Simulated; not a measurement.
# BeAu2S2: what a guessed cell relaxes into

Aim: relax a trial structure of BeAu2S2 and see where it ends.

Method: DFT PBE, scalar-relativistic, plane waves, PAW.

## (1) The system as given

The structure is hexagonal, space group P6mm (No. 183). The conventional cell has a = 4.259 Å, b = 4.259 Å, c = 7.132 Å, α = 90.00°, β = 90.00°, γ = 120.00°. Be (site symmetry 6mm) has 6 S at 2.55 Å as nearest neighbours. Around S (site symmetry 3m) lie 3 S at 2.46 Å and 3 Be at 2.55 Å. Au (site symmetry 3m) is surrounded by 3 Au at 2.46 Å.

As a file:

```
Be S Au
1.0
     4.25868    0.00000    0.00000
    -2.12934    3.68813    0.00000
     0.00000    0.00000    7.13211
Be S Au
1 2 2
Direct
  0.00000 0.00000 0.81229
  0.33333 0.66667 0.90500
  0.66667 0.33333 0.90500
  0.33333 0.66667 0.37633
  0.66667 0.33333 0.37633
```

A structure generator made this guess: random cell by space group and Wyckoff sites (P6mm, No. 183). Lengths come from tabulated atomic sizes and are only a guess.

## (2) Probe: one point on a coarse mesh

The input, input.yaml:

```yaml
crystal:
  lattice:
    - [4.25868281, 0.0, 0.0]
    - [-2.12934141, 3.6881275, 0.0]
    - [0.0, 0.0, 7.13210561]
  atoms:
    - { symbol: Be, position: [0.0, 0.0, 0.81228947] }
    - { symbol: S, position: [0.33333333, 0.66666667, 0.90499684] }
    - { symbol: S, position: [0.66666667, 0.33333333, 0.90499684] }
    - { symbol: Au, position: [0.33333333, 0.66666667, 0.37633294] }
    - { symbol: Au, position: [0.66666667, 0.33333333, 0.37633294] }
basis:
  ecutwfc: 420
kpoints:
  mp_grid: { grid: [6, 6, 4] }
hamiltonian:
  xc: pbe
scf:
  occupations: { method: gaussian, width: 0.1 }
  lower_state_search: "off"
output:
  forces: true
  stress: true
  eigenvalues: true
```

On the command line:

```console
$ dft run input.yaml --threads 1 --pin off --max-ram 2560MiB --backend cpu --events-out ev --progress --plain --runs-dir out
```

What it wrote, cut to the lines that bear on the results:

```text
Warning: RAYON_NUM_THREADS=1 ignored (pool sized by the plan → 1); use --threads N
[...]
Pseudopotentials: kind: paw
Pseudopotential: Be, paw, valence charge 2, recommended cutoff 420 eV (normal), Be.paw
Pseudopotential: S, paw, valence charge 6, recommended cutoff 420 eV (normal), S.paw
Pseudopotential: Au, paw, valence charge 19, recommended cutoff 420 eV (normal), Au.paw
Functional definition: PBE
[...]
Crystal: 5 atoms, lattice volume = 112.021 Å³
Basis set: ecut = 420 eV, 2165 PW (Γ), exchange–correlation on 60×60×96 points (8 copies of the dense FFT grid, shifted against one another)
Bands: 32, of which v1, the nominal top of the filled ones, is band 26 counted from 1 (25 counted from 0)
Symmetry: 12 space group operations
[...]
SCF converged after 7 iterations
Free energy (F): -28191.373593 eV
[...]
E sigma→0 (E₀):  -28191.370584 eV
Entropy (-TS):   -0.006019 eV (-1.204 meV/atom)
Fermi energy:    7.684314 eV
[...]
--- Forces (eV/Å), atoms counted from 1 ---
  atom   1  Be     0.00000000    -0.00000000     0.98124907
  atom   2  S      0.00000000     0.00000000    -0.62761595
  atom   3  S     -0.00000000     0.00000000    -0.62761595
  atom   4  Au    -0.00000000     0.00000000     0.13700897
  atom   5  Au     0.00000000    -0.00000000     0.13700897
[...]
--- Stress (GPa, compression-positive) ---
        6.201308      -0.000000       0.000000
       -0.000000       6.201308       0.000000
        0.000000       0.000000      -1.463623
  P = ⅓ Tr σ = 3.6463 GPa (36.463 kbar)
--- Band table (eV; the first three rows and the last of 21) ---
[...]
```

Wall time 5.4 s (1 thread of Arm Neoverse V2, shared host); peak memory 0.34 GiB.

The probe gives pressure 3.6 GPa, largest force 0.98 eV/Å, gap on this mesh none (metal). A cheap, loose relaxation comes first.

## (3) Spin check on a coarse mesh

input.yaml: that of step 2 with these lines changed.

```diff
@@ -9,4 +9,4 @@
     - { symbol: S, position: [0.66666667, 0.33333333, 0.90499684] }
-    - { symbol: Au, position: [0.33333333, 0.66666667, 0.37633294] }
-    - { symbol: Au, position: [0.66666667, 0.33333333, 0.37633294] }
+    - { symbol: Au, position: [0.33333333, 0.66666667, 0.37633294], spin: 1.0 }
+    - { symbol: Au, position: [0.66666667, 0.33333333, 0.37633294], spin: 1.0 }
 basis:
@@ -24 +24,4 @@
   eigenvalues: true
+  populations: true
+magnetization:
+  spin_polarized: true
```

On the command line:

```console
$ dft run input.yaml --threads 1 --pin off --max-ram 2560MiB --backend cpu --events-out ev --progress --plain --runs-dir out
```

What it wrote, cut to the lines that bear on the results:

```text
[...]
SCF converged after 15 iterations
Magnetization: -0.0000 μB (26.0000 up, 26.0000 down)
Absolute magnetization: 0.0000 μB (∫|ρ↑−ρ↓|, with the PAW one-centre terms)
Spin contamination: 0.0000 ħ² per cell (⟨S²⟩ above its minimum at these occupations)
[...]
       -0.000000       6.201129       0.000000
        0.000000       0.000000      -1.463843
  P = ⅓ Tr σ = 3.6461 GPa (36.461 kbar)
--- Band table (eV; the first three rows and the last of 42) ---
[...]
--- Löwdin populations: 5 sites ---
  site symbol       q [e]    m [muB]
     0     Be      0.7223    -0.0000
     1      S      6.3789    -0.0000
     2      S      6.3789    -0.0000
     3     Au     18.9443     0.0000
     4     Au     18.9443     0.0000
  spilling = 0.012143 (of n_electrons = 52.000000)
```

Run time: 20 s. Hardware: 1 thread of Arm Neoverse V2, shared host; peak memory 0.4 GiB.

Per atom:

```
atom  Löwdin electrons
 Be1              0.72
  S2              6.38
  S3              6.38
 Au4             18.94
 Au5             18.94
```

The Löwdin counts miss 0.63 of the 52 electrons, which the atomic orbitals do not span, so they are no charges.

The same cell is solved with trial moments on Au. The largest site moment that stays is 0.00 μB and the cell's total 0.00 μB. The workflow keeps spin only above 0.25 μB on a site, so the next run goes without spin.

[end of part 1 of 4]
